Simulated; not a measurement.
# MnPb3: one candidate structure

Where does MnPb3 go from the start given, BiF3 (D0_3) type (Fm-3m, No. 225)?

Program: an electronic-structure code. Level of theory: DFT PBE, scalar-relativistic, plane waves, PAW. These are calculated values, not measurements.

1 further run of the same task is left out (it didn't finish).

### 1 The starting structure

The structure is cubic, space group Fm-3m (No. 225). Conventional cell: a = 7.843 Å, b = 7.843 Å, c = 7.843 Å, α = 90.00°, β = 90.00°, γ = 90.00°. Around Mn (site symmetry m-3m) lie 8 Pb at 3.40 Å. Pb (site symmetry m-3m) is surrounded by 8 Pb at 3.40 Å. Pb (site symmetry -43m) has 4 Mn at 3.40 Å and 4 Pb at 3.40 Å as nearest neighbours.

Coordinates:

```
CELL_PARAMETERS angstrom
0.00000 3.92145 3.92145
3.92145 0.00000 3.92145
3.92145 3.92145 0.00000
ATOMIC_POSITIONS crystal
Mn 0.00000 0.00000 0.00000
Pb 0.50000 0.50000 0.50000
Pb 0.25000 0.25000 0.25000
Pb 0.75000 0.75000 0.75000
```

### 2 Quick check of gap, pressure and forces

input.yaml reads:

```yaml
crystal:
  lattice:
    - [0.0, 3.921451728, 3.921451728]
    - [3.921451728, 0.0, 3.921451728]
    - [3.921451728, 3.921451728, 0.0]
  atoms:
    - { symbol: Mn, position: [0.0, 0.0, 0.0], spin: 4.0 }
    - { symbol: Pb, position: [0.5, 0.5, 0.5] }
    - { symbol: Pb, position: [0.25, 0.25, 0.25] }
    - { symbol: Pb, position: [0.75, 0.75, 0.75] }
basis:
  ecutwfc: 420
kpoints:
  mp_grid: { grid: [4, 4, 4] }
hamiltonian:
  xc: pbe
scf:
  occupations: { method: gaussian, width: 0.1 }
  lower_state_search: "off"
output:
  forces: true
  stress: true
  eigenvalues: true
  populations: true
magnetization:
  spin_polarized: true
```

On the command line:

```
$ dft run input.yaml --threads 1 --pin off --max-ram 2560MiB --backend cpu --events-out ev --progress --plain --runs-dir out
```

Log, shortened:

```text
Warning: RAYON_NUM_THREADS=1 ignored (pool sized by the plan → 1); use --threads N
[...]
Pseudopotentials: kind: paw
Pseudopotential: Mn, paw, valence charge 15, recommended cutoff 420 eV (normal), Mn.paw
Pseudopotential: Pb, paw, valence charge 14, recommended cutoff 420 eV (normal), Pb.paw
Functional definition: PBE
[...]
Crystal: 4 atoms, lattice volume = 120.606 Å³
Basis set: ecut = 420 eV, 2397 PW (Γ), exchange–correlation on 80×80×80 points (8 copies of the dense FFT grid, shifted against one another)
Bands: 37, of which v1, the nominal top of the filled ones, is band 29 counted from 1 (28 counted from 0)
Symmetry: 48 space group operations
Space group: Fm-3m (ITA 225), of the structure as read, at distance tolerance 4.9e-5 Å
Magnetic group: BNS 225.116 (UNI 1618), of the structure as read, at distance tolerance 4.9e-5 Å
k-points: 8 of 64
[...]
Starting moments: Σ|m| = 4 μB on 1 of 4 sites
[...]
SCF iter   1: F=—  HF=-39626.471809 eV  |F-HF|=—  |Δ(HF+E_count)|=         —  Δρ=2.70e-1 (↑5.65e-2 ↓2.70e-1)  dr2=1.74e2  dr2_m=1.32e1  M=0.284 μB ∫|m|=0.606 μB  β_m=0.30  ethr=3.10e-3  ⟨swp⟩=8.4  Hψ=2617  notcnv=0  defer=1
[...]
spin=Collinear: Resta preconditioning applied to the charge; magnetization (m = ρ↑ − ρ↓) channel mixes plain (no charge-response kernel on spin).
[...]
spin=Collinear: Kerker preconditioning applied to the charge; magnetization (m = ρ↑ − ρ↓) channel mixes plain (no charge-response kernel on spin).
[...]
SCF converged after 13 iterations
an eigenvalue changed by more than its tolerance at an iteration that met the thresholds in force, so the SCF went on 1 time: the last check found none over its tolerance
Magnetization: 4.3285 μB (30.6642 up, 26.3358 down)
Absolute magnetization: 4.8322 μB (∫|ρ↑−ρ↓|, with the PAW one-centre terms)
Spin contamination: 0.3725 ħ² per cell (⟨S²⟩ above its minimum at these occupations)
Per-site moments (μB) at R_I (Å): [(4.46439477769999, 1.4008816866669835), (-0.00560378118839176, 1.4008816866669833), (-0.06436271431910305, 1.4008816866669835), (-0.0643627143191029, 1.4008816866669833)]
Free energy (F): -39616.337937 eV
[...]
E sigma→0 (E₀):  -39616.325190 eV
Entropy (-TS):   -0.025494 eV (-6.374 meV/atom)
Fermi energy:    9.590386 eV
[...]
--- Forces (eV/Å), atoms counted from 1 ---
  atom   1  Mn    -0.00000000     0.00000000    -0.00000000
  atom   2  Pb     0.00000000    -0.00000000     0.00000000
  atom   3  Pb    -0.00000000     0.00000000     0.00000000
  atom   4  Pb     0.00000000     0.00000000     0.00000000
[...]
--- Stress (GPa, compression-positive) ---
       -2.299963      -0.000000       0.000000
        0.000000      -2.299963       0.000000
       -0.000000      -0.000000      -2.299963
  P = ⅓ Tr σ = -2.3000 GPa (-23.000 kbar)
--- Band table (eV; the first three rows and the last of 16) ---
[...]
--- Löwdin populations: 4 sites ---
  site symbol       q [e]    m [muB]
     0     Mn     14.1617     4.5471
     1     Pb     14.0979     0.0106
     2     Pb     14.2625    -0.1254
     3     Pb     14.2625    -0.1254
  spilling = 0.003780 (of n_electrons = 57.000000)
```

It took 9.5 s on 1 thread of Intel Xeon Platinum 8259CL at 2.50GHz (Skylake/Cascade Lake), shared host; peak memory 0.48 GiB.

By site:

```
atom  moment in the atom's sphere (μB)  Löwdin electrons
 Mn1                              4.46             14.16
 Pb2                             -0.01             14.10
 Pb3                             -0.06             14.26
 Pb4                             -0.06             14.26
```

The Löwdin counts miss 0.22 of the 57 electrons, which the atomic orbitals do not span, so they are no charges.

From the probe: pressure -2.3 GPa, largest force 0.00 eV/Å, gap on this mesh none (metal). The gap decides the next run's mesh: 10×10×10 points.

### 3 Relaxing cell and atoms

input.yaml, as its differences from that of step 2:

```diff
@@ -6,3 +6,3 @@
   atoms:
-    - { symbol: Mn, position: [0.0, 0.0, 0.0], spin: 4.0 }
+    - { symbol: Mn, position: [0.0, 0.0, 0.0], spin: 4.91 }
     - { symbol: Pb, position: [0.5, 0.5, 0.5] }
@@ -13,3 +13,3 @@
 kpoints:
-  mp_grid: { grid: [4, 4, 4] }
+  mp_grid: { grid: [10, 10, 10] }
 hamiltonian:
@@ -18,3 +18,2 @@
   occupations: { method: gaussian, width: 0.1 }
-  lower_state_search: "off"
 output:
@@ -26 +25,6 @@
   spin_polarized: true
+relax:
+  adjacent_minimum: "off"
+  f_tol: 0.01
+  max_steps: 80
+  cell: { stress_tol: 0.05 }
```

On the command line:

```
$ dft run input.yaml --threads 1 --pin off --max-ram 2560MiB --backend cpu --events-out ev --progress --plain --runs-dir out
```

Log:

```text
Warning: RAYON_NUM_THREADS=1 ignored (pool sized by the plan → 1); use --threads N
Engine: dft, x86_64-unknown-linux-gnu
Pseudopotentials: kind: paw
Pseudopotential: Mn, paw, valence charge 15, recommended cutoff 420 eV (normal), Mn.paw
Pseudopotential: Pb, paw, valence charge 14, recommended cutoff 420 eV (normal), Pb.paw
Functional definition: PBE
  parameter kappa = 0.804
  parameter beta = 0.06672455060314922
  exchange = pbe_x(kappa = kappa, mu = beta*pi^2/3)
  correlation = pbe_c(beta = beta)
Crystal: 4 atoms, lattice volume = 120.606 Å³
Basis set: ecut = 420 eV, 2397 PW (Γ), exchange–correlation on 80×80×80 points (8 copies of the dense FFT grid, shifted against one another)
Bands: 38, of which v1, the nominal top of the filled ones, is band 29 counted from 1 (28 counted from 0)
Symmetry: 48 space group operations
Space group: Fm-3m (ITA 225), of the structure as read, at distance tolerance 4.9e-5 Å
Magnetic group: BNS 225.116 (UNI 1618), of the structure as read, at distance tolerance 4.9e-5 Å
k-points: 47 of 1000
Non-local potential: Mn, projectors of the file, l = 0: 3, l = 1: 2, l = 2: 3, l = 3: 1
Non-local potential: Pb, projectors of the file, l = 0: 2, l = 1: 2, l = 2: 2, l = 3: 2
PAW form: soft (Blöchl's): semilocal exchange-correlation on the pseudo side does not see the compensation charge
PAW one-centre angular grid: Mn, 590 points (default); XC on 64 Gauss nodes
PAW one-centre angular grid: Pb, 590 points (default); XC on 64 Gauss nodes
Initial density: superposition of atomic densities (chi_scale 0.1, normalization cell, long waves kept (reshape's long-wave potential 0.00 eV rms))
Starting moments: Σ|m| = 4.91 μB on 1 of 4 sites
Initial wavefunctions: pseudopotential atomic-orbital guess
Functional: x = pbe(κ = 0.804, μ = 0.2195149727645171), c = pbe(β = 0.06672455060314922)
SCF iter   1: F=—  HF=-39617.092871 eV  |F-HF|=—  |Δ(HF+E_count)|=         —  Δρ=5.15e-2 (↑2.81e-2 ↓5.15e-2)  dr2=1.06e1  dr2_m=1.92e-1  M=4.096 μB ∫|m|=4.437 μB  β_m=0.30  ethr=3.10e-3  ⟨swp⟩=9.0  Hψ=16353  notcnv=0
Mixer restart at iter 1: flushing history
preconditioner: auto → Kerker (q_TF=auto, 2.408 Å⁻¹)  [metal: Δε(μ)=0.008 eV  Ē_g=13.938 eV  σ=0.100 eV  W_gap=0.04  n_scr=26 (ndim 8)  ℏωp=23.7 eV  f_vac=0.000  D(μ)=5.03/eV (n_scr^D=50)]
spin=Collinear: Kerker preconditioning applied to the charge; magnetization (m = ρ↑ − ρ↓) channel mixes plain (no charge-response kernel on spin).
SCF iter   2: F=—  HF=-39616.790917 eV  |F-HF|=—  |Δ(HF+E_count)|=   3.02e-1  Δρ=2.34e-2 (↑9.49e-3 ↓2.34e-2)  dr2=2.65e0  dr2_m=1.07e-1  M=4.195 μB ∫|m|=4.601 μB  β_m=0.39  ethr=3.10e-3  ⟨swp⟩=3.0  Hψ=8063  notcnv=0  defer=212
SCF iter   3: F=—  HF=-39616.519695 eV  |F-HF|=—  |Δ(HF+E_count)|=   2.71e-1  Δρ=9.67e-3 (↑7.80e-3 ↓9.67e-3)  dr2=6.12e-1  dr2_m=4.13e-2  M=4.200 μB ∫|m|=4.660 μB  β_m=0.59  ethr=3.10e-3  ⟨swp⟩=2.5  Hψ=5380  notcnv=0  defer=214
SCF iter   4: F=—  HF=-39616.317042 eV  |F-HF|=—  |Δ(HF+E_count)|=   2.03e-1  Δρ=5.74e-3 (↑3.29e-3 ↓5.74e-3)  dr2=6.83e-2  dr2_m=2.69e-3  M=4.227 μB ∫|m|=4.762 μB  β_m=0.79  ethr=1.07e-3  ⟨swp⟩=3.5  Hψ=6506  notcnv=0  defer=215
SCF iter   5: F=—  HF=-39616.363123 eV  |F-HF|=—  |Δ(HF+E_count)|=         —  Δρ=3.27e-3 (↑1.26e-3 ↓3.27e-3)  dr2=7.10e-3  dr2_m=5.17e-3  M=4.311 μB ∫|m|=4.830 μB  β_m=0.79  ethr=1.20e-4  ⟨swp⟩=2.0  Hψ=5887  notcnv=0  defer=224
Mixer restart at iter 5: flushing history
SCF iter   6: F=—  HF=-39616.366924 eV  |F-HF|=—  |Δ(HF+E_count)|=   3.80e-3  Δρ=1.59e-3 (↑1.59e-3 ↓1.05e-3)  dr2=6.86e-4  dr2_m=1.72e-3  M=4.326 μB ∫|m|=4.843 μB  β_m=0.90  ethr=1.25e-5  ⟨swp⟩=2.0  Hψ=6576  notcnv=0  defer=226
SCF iter   7: F=—  HF=-39616.366798 eV  |F-HF|=—  |Δ(HF+E_count)|=   1.26e-4  Δρ=9.28e-4 (↑7.50e-4 ↓9.28e-4)  dr2=3.32e-3  dr2_m=2.78e-5  M=4.338 μB ∫|m|=4.854 μB  β_m=0.79  ethr=1.20e-6  ⟨swp⟩=2.0  Hψ=6657  notcnv=0  defer=225
SCF iter   8: F=—  HF=-39616.366219 eV  |F-HF|=—  |Δ(HF+E_count)|=   5.79e-4  Δρ=2.17e-4 (↑1.02e-4 ↓2.17e-4)  dr2=5.23e-5  dr2_m=8.85e-6  M=4.337 μB ∫|m|=4.852 μB  β_m=0.89  ethr=1.20e-6  ⟨swp⟩=2.0  Hψ=6588  notcnv=0  defer=226
SCF iter   9: F=—  HF=-39616.366276 eV  |F-HF|=—  |Δ(HF+E_count)|=   5.62e-5  Δρ=5.60e-5 (↑4.32e-5 ↓5.60e-5)  dr2=1.03e-5  dr2_m=1.28e-7  M=4.334 μB ∫|m|=4.850 μB  β_m=0.95  ethr=9.18e-8  ⟨swp⟩=2.0  Hψ=5200  notcnv=0  defer=226
SCF iter  10: F=—  HF=-39616.366277 eV  |F-HF|=—  |Δ(HF+E_count)|=   1.65e-6  Δρ=9.94e-6 (↑6.95e-6 ↓9.94e-6)  dr2=3.37e-7  dr2_m=1.86e-8  M=4.334 μB ∫|m|=4.850 μB  β_m=0.97  ethr=1.81e-8  ⟨swp⟩=2.1  Hψ=5286  notcnv=0  defer=226
SCF iter  11: F=—  HF=-39616.366277 eV  |F-HF|=—  |Δ(HF+E_count)|=   9.39e-8  Δρ=4.22e-6 (↑4.22e-6 ↓4.03e-6)  dr2=8.93e-8  dr2_m=3.55e-10  M=4.334 μB ∫|m|=4.850 μB  β_m=0.99  ethr=5.91e-10  ⟨swp⟩=2.6  Hψ=4915  notcnv=0  defer=226
SCF iter  12: F=-39616.366277 eV  HF=-39616.366277 eV  |F-HF|=2.65e-9  |Δ(HF+E_count)|=   8.01e-9  Δρ=1.10e-6 (↑4.54e-7 ↓1.10e-6)  dr2=3.72e-9  dr2_m=1.57e-10  M=4.334 μB ∫|m|=4.850 μB  ethr=1.57e-10  ⟨swp⟩=9.4  Hψ=16719  notcnv=0
SCF 1 converged in 12 iterations: F = -39616.366277 eV  dr2 = 3.72e-9
relax step   1: F+E_penalty+E_count = -39616.36627732 eV  Δ(F+E_penalty+E_count) = +0.000e0 eV  max|allowed force component| = 1.388e-17 eV/Å  Δτ_max = 0.0000 Å  P = -2.370 GPa  Ω = 120.606 Å³  (12 SCF iters, dr2 threshold 1.00e-7 eV, accepted)
[... 17 lines left out ...]
relax step   2: F+E_penalty+E_count = -39616.42994016 eV  Δ(F+E_penalty+E_count) = -6.366e-2 eV  max|allowed force component| = 8.327e-17 eV/Å  Δτ_max = 0.0000 Å  P = -0.235 GPa  Ω = 113.313 Å³  energy of the carried Pulay correction = +1.234e-3 eV  (8 SCF iters, dr2 threshold 4.00e-7 eV, accepted)
[... 12 lines left out ...]
relax step   3: F+E_penalty+E_count = -39616.43054374 eV  Δ(F+E_penalty+E_count) = -6.036e-4 eV  max|allowed force component| = 9.368e-17 eV/Å  Δτ_max = 0.0000 Å  P = +0.035 GPa  Ω = 112.564 Å³  energy of the carried Pulay correction = +1.365e-3 eV  (7 SCF iters, dr2 threshold 1.38e-7 eV, accepted)
[... 15 lines left out ...]
relax step   4: F+E_penalty+E_count = -39616.42921532 eV  Δ(F+E_penalty+E_count) = +1.328e-3 eV  max|allowed force component| = 9.714e-17 eV/Å  Δτ_max = 0.0000 Å  P = +0.032 GPa  Ω = 112.564 Å³  stress off target by 3.20e-2 GPa  SCF on the basis re-selected at this cell (its energy is not comparable with the rows above)  (10 SCF iters)
basis re-selected at this cell: Δ(F+E_penalty+E_count) = +1.328e-3 eV, ΔP = -0.003 GPa vs the last step (what re-selecting the basis moved, of the pressure what is left beyond the Pulay correction that the steps carried, after the strain that the cell walked since its last selection, with what the two solves' SCF thresholds leave and, on support functions, any second-order correction that the steps lacked; it is no measure of the basis error at this ecutwfc). This SCF's stress stands 3.20e-2 GPa from its target on what of the cell is left free (relax.cell.stress_tol is 5.00e-2 GPa) and its largest allowed force component is 9.71e-17 eV/Å (relax.f_tol is 1.00e-2 eV/Å): within both
SCF converged after 10 iterations
Magnetization: 4.2181 μB (30.6091 up, 26.3909 down)
Absolute magnetization: 4.7418 μB (∫|ρ↑−ρ↓|, with the PAW one-centre terms)
Spin contamination: 0.3677 ħ² per cell (⟨S²⟩ above its minimum at these occupations)
Per-site moments (μB) at R_I (Å): [(4.347922593518048, 1.369023703250834), (0.007914340675010446, 1.3690237032508332), (-0.07092934867317809, 1.3690237032508341), (-0.07092934867317824, 1.3690237032508332)]
Free energy (F): -39616.429215 eV
Harris-Foulkes:  -39616.429215 eV  (|F-HF|=0.00e0)
Internal energy: -39616.413304 eV  (E = F + TS)
E sigma→0 (E₀):  -39616.421260 eV
Entropy (-TS):   -0.015911 eV (-3.978 meV/atom)
Fermi energy:    10.712481 eV
--- Per-component energies (eV) ---
  E_band       = -428.045998
  E_kinetic    = 1165.027040
  E_local      = -5419.048109  (includes V_loc(G=0)·N_el)
  E_nonlocal   = 1301.470333
  E_hartree    = 2188.873536
  E_xc         = -771.622765
  E_vxc        = -537.171102  (∫ρ·V_xc dr)
  E_paw        = -32525.037882  (= ΣΔE_a)
  E_vpaw       = -1316.071435  (= ΣTr[D̂ρ^β])
  E_aug_tail   = 0.000137  (compensation charges beyond the density's cutoff)
  E_ewald      = -5556.075594
  E_smearing   = -0.015911  (= −TS)
  E_closure    = -0.000000  (closes the sum)
  Σ components = -39616.429215   (vs F -39616.429215, Δ=0.00e0)
--- Forces (eV/Å), atoms counted from 1 ---
  atom   1  Mn    -0.00000000    -0.00000000     0.00000000
  atom   2  Pb     0.00000000    -0.00000000    -0.00000000
  atom   3  Pb     0.00000000    -0.00000000     0.00000000
  atom   4  Pb     0.00000000    -0.00000000    -0.00000000
  max |Σ_I F_I| component: 4.63e-17 eV/Å
--- Stress (GPa, compression-positive) ---
        0.031954      -0.000000      -0.000000
       -0.000000       0.031954       0.000000
       -0.000000       0.000000       0.031954
  P = ⅓ Tr σ = 0.0320 GPa (0.320 kbar)
--- Band table (eV; the first three rows and the last of 94) ---
  k-point 0 ↑: bands = ["-71.1486", "-39.8983", "-39.8983", "-39.8983", "-6.3718", "-6.3718", "-6.3718", "-6.3693", "-6.3693", "-6.2129", "-6.2129", "-6.2129", "-6.1058", "-6.1058", "-6.0523", "-6.0523", "-6.0319", "-6.0319", "-6.0319", "-0.6417", "3.9231", "5.1106", "7.3048", "7.3048", "7.3048", "7.6252", "7.6252", "10.1497", "10.1497", "10.1497", "10.5881", "10.5881", "10.5881", "11.6163", "11.9330", "11.9330", "11.9330", "16.2031"]
[... 3 lines left out ...]
--- Relaxed structure (3 steps of the walk, 3 accepted, 1 SCFs on fresh bases) ---
  F+E_penalty+E_count = -39616.42921532 eV   max|allowed force component| = 9.714e-17 eV/Å   (the final SCF, on the basis selected at the relaxed cell)
  cell:  # Å, volume = 112.5639 Å³
    - [-5.859677837829928e-34, 3.8322725022974424, 3.8322725022974424]
    - [3.8322725022974424, 5.095372032895589e-34, 3.8322725022974424]
    - [3.8322725022974424, 3.8322725022974424, -2.5476860164477963e-35]
  atoms:
    - { symbol: Mn, position: [8.701992690139495e-34, -4.972498734937972e-34, -4.13381023661033e-34] }
    - { symbol: Pb, position: [0.49999999999999994, 0.49999999999999994, 0.49999999999999994] }
    - { symbol: Pb, position: [0.24999999999999997, 0.24999999999999997, 0.24999999999999997] }
    - { symbol: Pb, position: [0.7499999999999998, 0.7499999999999998, 0.7499999999999998] }
--- Löwdin populations: 4 sites ---
  site symbol       q [e]    m [muB]
     0     Mn     14.1992     4.4487
     1     Pb     14.0651     0.0364
     2     Pb     14.2524    -0.1420
     3     Pb     14.2524    -0.1420
  spilling = 0.004053 (of n_electrons = 57.000000)
```

Run time: 2.4 min. Hardware: 1 thread of Intel Xeon Platinum 8259CL at 2.50GHz (Skylake/Cascade Lake), shared host; peak memory 0.69 GiB.

The steps of the relaxation:

```
step  E - E(step 1) (eV/cell)  largest force component (eV/Å)  pressure (GPa)  volume (Å³)
   1                   0.0000                          0.0000           -2.37       120.61
   2                  -0.0637                          0.0000           -0.24       113.31
   3                  -0.0643                          0.0000            0.03       112.56
   4                  -0.0629                          0.0000            0.03       112.56
```

Step 1 is the start. Step 4 repeats the geometry before it on a plane-wave basis chosen anew for that cell, so its energy need not be comparable with the rows above.

Lengths and angles in the start's conventional setting:

|  | before | after | change |
| --- | --- | --- | --- |
| a (Å) | 7.843 | 7.665 | -2.3 % |
| b (Å) | 7.843 | 7.665 | -2.3 % |
| c (Å) | 7.843 | 7.665 | -2.3 % |
| volume (Å³/atom) | 30.15 | 28.14 | -6.7 % |
| shortest distance (Å) | 3.396 | 3.319 | -2.3 % |
| space group (0.01 Å) | Fm-3m | Fm-3m | same |

Forces and stress were held to the start's 48 operations: a distortion of lower symmetry was not tested.

Per atom:

```
atom  moment in the atom's sphere (μB)  Löwdin electrons
 Mn1                              4.35             14.20
 Pb2                              0.01             14.07
 Pb3                             -0.07             14.25
 Pb4                             -0.07             14.25
```

The Löwdin counts miss 0.23 of the 57 electrons, which the atomic orbitals do not span, so they are no charges.

[end of part 1 of 2]
